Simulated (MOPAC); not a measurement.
# C3H5AlFN (SMILES C=[C]1[N](C)[Al]1[F]): PM6-D3H4X

Wanted: a structure relaxation of C3H5AlFN. 

Program for the calculation: MOPAC 23.2.5.

## (1) The system as given

C3H5AlFN has 11 atoms, charge 0, and is taken as a singlet. As SMILES, `C=[C]1[N](C)[Al]1[F]`. Geometry: a rough force-field guess. The run starts from this shape.

Bond lengths: C1–C2 1.325 Å, C2–N3 1.501 Å, N3–C4 1.553 Å, C2–Al5 1.802 Å, N3–Al5 1.763 Å, Al5–F6 1.822 Å, C1–H7 1.029 Å, C1–H8 1.104 Å, C4–H9 1.136 Å, C4–H10 1.051 Å, C4–H11 1.102 Å. Some angles: C1–C2–N3 146.2°, C1–C2–Al5 150.1°, N3–C2–Al5 63.8°, C2–N3–C4 148.4°, C2–N3–Al5 66.4°, C4–N3–Al5 144.9°, C2–Al5–N3 49.8°, C2–Al5–F6 155.8°, N3–Al5–F6 154.3°, C2–C1–H7 123.1°.

## (2) A geometry optimisation at PM6-D3H4X

Contents of mol.xyz:

```xyz
11
C3H5AlFN, PM6-D3H4X
C     -1.778800    -1.255700     0.123500
C     -0.976400    -0.210500    -0.011100
N      0.443600     0.269700    -0.082100
C      1.957700    -0.057000     0.028100
Al    -0.746100     1.563000    -0.230000
F     -1.271600     3.300300    -0.387100
H     -1.433300    -2.219000     0.231700
H     -2.853500    -1.004600     0.088700
H      2.208600     0.014500     1.133800
H      2.481400     0.642600    -0.556100
H      2.034000    -1.100200    -0.318800
```

Contents of input.mop:

```
PM6-D3H4X CYCLES=200 LBFGS THREADS=1 AUX(PRECISION=6)
C3H5AlFN, PM6-D3H4X

C  -1.77880 1 -1.25570 1  0.12350 1
C  -0.97640 1 -0.21050 1 -0.01110 1
N   0.44360 1  0.26970 1 -0.08210 1
C   1.95770 1 -0.05700 1  0.02810 1
Al -0.74610 1  1.56300 1 -0.23000 1
F  -1.27160 1  3.30030 1 -0.38710 1
H  -1.43330 1 -2.21900 1  0.23170 1
H  -2.85350 1 -1.00460 1  0.08870 1
H   2.20860 1  0.01450 1  1.13380 1
H   2.48140 1  0.64260 1 -0.55610 1
H   2.03400 1 -1.10020 1 -0.31880 1
```

On the command line:

```
$ obabel mol.xyz -omop -xk "PM6-D3H4X CYCLES=200 LBFGS THREADS=1 AUX(PRECISION=6)" -O input.mop
$ mopac input.mop
```

input.out:

```text
MOPAC v23.2.5
PM6-D3H4X CALCULATION RESULTS
[...]
           Empirical Formula: C3 H5 N Al F  =    11 atoms
      MOLECULAR POINT GROUP   :   C1
[...]
 CYCLE:     1 TIME:   0.016 TIME LEFT:  2.00D  GRAD.:   288.201 HEAT:  12.99359
[...]
 CYCLE:    45 TIME:   0.004 TIME LEFT:  2.00D  GRAD.:     0.643 HEAT: -23.38908
[...]
     HERBERTS TEST WAS SATISFIED IN BFGS
     SCF FIELD WAS ACHIEVED
[...]
          FINAL HEAT OF FORMATION =        -23.38908 KCAL/MOL =     -97.85991 KJ/MOL
          COSMO AREA              =        141.31 SQUARE ANGSTROMS
          COSMO VOLUME            =        131.69 CUBIC ANGSTROMS
          GRADIENT NORM           =          0.64293          =       0.19385 PER ATOM
          IONIZATION POTENTIAL    =          7.711986 EV
          HOMO LUMO ENERGIES (EV) =         -7.712  0.968
          NO. OF FILLED LEVELS    =         16
          MOLECULAR WEIGHT        =        101.0591         POINT GROUP:  C1
[...]
                             CARTESIAN COORDINATES
   1    C       -1.598211845    -1.242916441     0.124485849
   2    C       -0.905969848    -0.123074792    -0.028173953
   3    N        0.371924268     0.465007175    -0.120802746
   4    C        1.709651707    -0.105098672     0.046622366
   5   Al       -0.807323836     1.789349457    -0.230566932
   6    F       -1.075909707     3.363298761    -0.400907020
   7    H       -1.106208510    -2.197037408     0.264815533
   8    H       -2.677578324    -1.260043926     0.109910495
   9    H        2.000918819    -0.096499164     1.127118437
  10    H        2.432431650     0.509729978    -0.543700221
  11    H        1.721875627    -1.159614970    -0.328201809
           Empirical Formula: C3 H5 N Al F  =    11 atoms
[...]
              NET ATOMIC CHARGES AND DIPOLE CONTRIBUTIONS
  ATOM NO.   TYPE          CHARGE      No. of ELECS.   s-Pop       p-Pop       d-Pop
    1          C          -0.587481        4.5875     1.09634     3.49114
    2          C           0.041191        3.9588     1.15347     2.80534
    3          N          -0.496059        5.4961     1.56822     3.92784
    4          C          -0.270564        4.2706     1.09229     3.17827
    5         Al           0.928931        2.0711     0.79690     1.20746     0.06671
    6          F          -0.346906        7.3469     1.96222     5.38468
    7          H           0.164490        0.8355     0.83551
    8          H           0.165371        0.8346     0.83463
    9          H           0.127557        0.8724     0.87244
   10          H           0.134729        0.8653     0.86527
   11          H           0.138740        0.8613     0.86126
 DIPOLE           X         Y         Z       TOTAL
 POINT-CHG.     0.360     1.652    -0.074     1.693
 HYBRID         0.498     0.025     0.094     0.507
 SUM            0.858     1.677     0.020     1.884
[...]
 * JOB ENDED NORMALLY *
[...]
```

Wall time 0.3 s (1 thread of Arm Neoverse N1, shared host).

Steps, from the record of the run:

```
step  energy from the first frame kept (eV)  largest force (eV/Å)
   0                                 0.0000                9.0348
   2                                -0.8803                7.1157
   4                                -0.8796                7.1241
   6                                -1.3345                2.7161
   8                                -1.3919                0.5220
  10                                -1.4303                0.6599
  12                                -1.4815                0.4562
  14                                -1.5012                0.2920
  16                                -1.5153                0.3438
  18                                -1.5406                1.2375
  20                                -1.5538                0.6557
  22                                -1.5619                0.3239
  24                                -1.5669                0.1782
  26                                -1.5755                0.2641
  28                                -1.5770                0.0380
  30                                -1.5771                0.0690
  32                                -1.5770                0.2615
  34                                -1.5774                0.0350
  36                                -1.5775                0.0626
  38                                -1.5775                0.0882
  40                                -1.5776                0.0303
  42                                -1.5775                0.0647
  44                                -1.5777                0.0186
```

After the run. Bond lengths: C1–C2 1.325 Å, C2–N3 1.410 Å, N3–C4 1.464 Å, C2–Al5 1.926 Å, N3–Al5 1.777 Å, Al5–F6 1.606 Å, C1–H7 1.083 Å, C1–H8 1.080 Å, C4–H9 1.119 Å, C4–H10 1.118 Å, C4–H11 1.119 Å. Some angles: C1–C2–N3 146.5°, C1–C2–Al5 151.4°, N3–C2–Al5 62.1°, C2–N3–C4 131.2°, C2–N3–Al5 73.3°, C4–N3–Al5 154.7°, C2–Al5–N3 44.5°, C2–Al5–F6 167.4°, N3–Al5–F6 148.0°, C2–C1–H7 121.5°.

## (3) Summary of results

At PM6-D3H4X:

```
         quantity           value
    dipole moment          1.88 D
      HOMO energy        -7.71 eV
      LUMO energy         0.97 eV
    HOMO–LUMO gap         8.68 eV
heat of formation  -23.4 kcal/mol
```

**Reading.** At the final geometry: Bond lengths: C1–C2 1.325 Å, C2–N3 1.410 Å, N3–C4 1.464 Å, C2–Al5 1.926 Å, N3–Al5 1.777 Å, Al5–F6 1.606 Å, C1–H7 1.083 Å, C1–H8 1.080 Å, C4–H9 1.119 Å, C4–H10 1.118 Å, C4–H11 1.119 Å. Some angles: C1–C2–N3 146.5°, C1–C2–Al5 151.4°, N3–C2–Al5 62.1°, C2–N3–C4 131.2°, C2–N3–Al5 73.3°, C4–N3–Al5 154.7°, C2–Al5–N3 44.5°, C2–Al5–F6 167.4°, N3–Al5–F6 148.0°, C2–C1–H7 121.5°. The optimisation took 44 steps and changed the energy by -1.578 eV.
